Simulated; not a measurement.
# NiCl2: one candidate of a structure search, part 2 of 4

Where does this trial cell of NiCl2 go when cell and atoms are let free?

DFT PBE, scalar-relativistic, plane waves, PAW.

## 4. Another rough relaxation

The end of the coarse run is made exact in the group found at a tolerance of 0.06 Å and reduced to its primitive cell.

input.yaml reads:

```yaml
crystal:
  lattice:
    - [0.0, 3.0538534679, 3.0538534679]
    - [3.0538534679, 0.0, 3.0538534679]
    - [3.0538534679, 3.0538534679, 0.0]
  atoms:
    - { symbol: Ni, position: [0.5, 0.5, 0.5], spin: 1.56 }
    - { symbol: Cl, position: [0.25, 0.25, 0.25], spin: 0.3 }
    - { symbol: Cl, position: [0.75, 0.75, 0.75], spin: 0.3 }
basis:
  ecutwfc: 420
kpoints:
  mp_grid: { grid: [6, 6, 6] }
hamiltonian:
  xc: pbe
scf:
  occupations: { method: gaussian, width: 0.1 }
  lower_state_search: "off"
output:
  forces: true
  stress: true
  eigenvalues: true
  populations: true
magnetization:
  spin_polarized: true
relax:
  adjacent_minimum: "off"
  f_tol: 0.04
  max_steps: 70
  cell: { stress_tol: 0.4 }
```

Started as:

```sh
$ dft run input.yaml --threads 1 --pin off --max-ram 2048MiB --backend cpu --events-out ev --progress --plain --runs-dir out
```

What it wrote:

```text
[... 60 lines left out ...]
SCF 2 converged in 4 iterations: F = -7998.859627 eV  dr2 = 6.87e-10
relax step   2: F+E_penalty+E_count = -7998.85962735 eV  Δ(F+E_penalty+E_count) = -2.347e-8 eV  max|allowed force component| = 1.600e-17 eV/Å  Δτ_max = 0.0000 Å  P = +0.049 GPa  Ω = 56.961 Å³  stress off target by 4.88e-2 GPa  SCF on the basis re-selected at this cell (its energy is not comparable with the rows above)  (4 SCF iters)
basis re-selected at this cell: Δ(F+E_penalty+E_count) = -2.347e-8 eV, ΔP = -0.000 GPa vs the last step (what re-selecting the basis moved, of the pressure what is left beyond the Pulay correction that the steps carried, after the strain that the cell walked since its last selection, with what the two solves' SCF thresholds leave and, on support functions, any second-order correction that the steps lacked; it is no measure of the basis error at this ecutwfc). This SCF's stress stands 4.88e-2 GPa from its target on what of the cell is left free (relax.cell.stress_tol is 4.00e-1 GPa) and its largest allowed force component is 1.60e-17 eV/Å (relax.f_tol is 4.00e-2 eV/Å): within both
SCF converged after 4 iterations
Magnetization: 2.0000 μB (17.0000 up, 15.0000 down)
Absolute magnetization: 2.0591 μB (∫|ρ↑−ρ↓|, with the PAW one-centre terms)
Spin contamination: 0.0041 ħ² per cell (⟨S²⟩ above its minimum at these occupations)
Per-site moments (μB) at R_I (Å): [(1.4227367068608547, 1.0909448065876), (0.2739281395627002, 1.0909448065876), (0.2739281395626998, 1.0909448065876)]
Free energy (F): -7998.859627 eV
Harris-Foulkes:  -7998.859627 eV  (|F-HF|=1.05e-10)
Internal energy: -7998.848168 eV  (E = F + TS)
E sigma→0 (E₀):  -7998.853898 eV
Entropy (-TS):   -0.011459 eV (-3.820 meV/atom)
Fermi energy:    6.726973 eV
--- Per-component energies (eV) ---
  E_band       = -487.995053
  E_kinetic    = 598.674239
  E_local      = -5425.651135  (includes V_loc(G=0)·N_el)
  E_nonlocal   = 704.693355
  E_hartree    = 2257.311863
  E_xc         = -294.749545
  E_vxc        = -347.640522  (∫ρ·V_xc dr)
  E_paw        = -2956.017464  (= ΣΔE_a)
  E_vpaw       = -532.696011  (= ΣTr[D̂ρ^β])
  E_aug_tail   = 0.000717  (compensation charges beyond the density's cutoff)
  E_ewald      = -2883.110199
  E_smearing   = -0.011459  (= −TS)
  E_closure    = 0.000000  (closes the sum)
  Σ components = -7998.859627   (vs F -7998.859627, Δ=0.00e0)
--- Forces (eV/Å), atoms counted from 1 ---
  atom   1  Ni     0.00000000    -0.00000000    -0.00000000
  atom   2  Cl     0.00000000     0.00000000    -0.00000000
  atom   3  Cl     0.00000000    -0.00000000    -0.00000000
  max |Σ_I F_I| component: 2.31e-17 eV/Å
--- Stress (GPa, compression-positive) ---
        0.048796      -0.000000      -0.000000
        0.000000       0.048796       0.000000
       -0.000000      -0.000000       0.048796
  P = ⅓ Tr σ = 0.0488 GPa (0.488 kbar)
--- Band table (eV; the first three rows and the last of 32) ---
  k-point 0 ↑: bands = ["-97.4299", "-57.8202", "-57.8202", "-57.8202", "-9.6037", "-7.2732", "1.8012", "1.8012", "1.8012", "4.6380", "4.6380", "4.8535", "4.8535", "4.8535", "5.3973", "5.3973", "5.3973", "9.2475", "12.0134", "12.0134", "12.0134", "15.2859"]
  k-point 1 ↑: bands = ["-97.4299", "-57.8203", "-57.8202", "-57.8202", "-9.4528", "-7.4428", "1.9105", "1.9105", "2.0337", "4.0045", "4.2513", "4.2513", "4.8582", "4.8582", "5.2891", "5.4620", "5.4620", "10.0250", "12.3412", "12.5146", "12.5146", "15.7950"]
  k-point 2 ↑: bands = ["-97.4299", "-57.8203", "-57.8202", "-57.8202", "-9.0390", "-7.8861", "2.2098", "2.2098", "2.4557", "3.0686", "3.6500", "3.6500", "4.6675", "4.6675", "4.7484", "5.5681", "5.5681", "11.0127", "13.6635", "13.8139", "13.8139", "17.0469"]
  k-point 15 ↓: bands = ["-95.7068", "-56.1389", "-56.1388", "-56.1388", "-8.2358", "-7.8736", "0.7544", "1.5751", "2.6452", "4.0928", "4.8034", "5.5669", "5.6495", "6.0563", "6.2795", "6.6280", "7.2754", "10.7509", "14.3030", "14.7118", "16.1660", "17.5231"]
--- Relaxed structure (1 steps of the walk, 1 accepted, 1 SCFs on fresh bases) ---
  F+E_penalty+E_count = -7998.85962735 eV   max|allowed force component| = 1.600e-17 eV/Å   (the final SCF, on the basis selected at the relaxed cell)
  cell:  # Å, volume = 56.9606 Å³
    - [0.0, 3.0538534679, 3.0538534679]
    - [3.0538534679, 0.0, 3.0538534679]
    - [3.0538534679, 3.0538534679, 0.0]
  atoms:
    - { symbol: Ni, position: [0.5, 0.5, 0.5] }
    - { symbol: Cl, position: [0.25, 0.25, 0.25] }
    - { symbol: Cl, position: [0.75, 0.75, 0.75] }
--- Löwdin populations: 3 sites ---
  site symbol       q [e]    m [muB]
     0     Ni     17.0913     1.3704
     1     Cl      7.3756     0.3232
     2     Cl      7.3756     0.3232
  spilling = 0.004921 (of n_electrons = 32.000000)
```

Wall time 4.3 s (1 thread of Intel Xeon Platinum 8488C (Sapphire Rapids), shared host); peak memory 0.45 GiB.

Site by site:

```
atom  moment in the atom's sphere (μB)  Löwdin electrons
 Ni1                              1.42             17.09
 Cl2                              0.27              7.38
 Cl3                              0.27              7.38
```

The Löwdin counts miss 0.16 of the 32 electrons, which the atomic orbitals do not span, so they are no charges.

(Continued in part 3 of 4.)
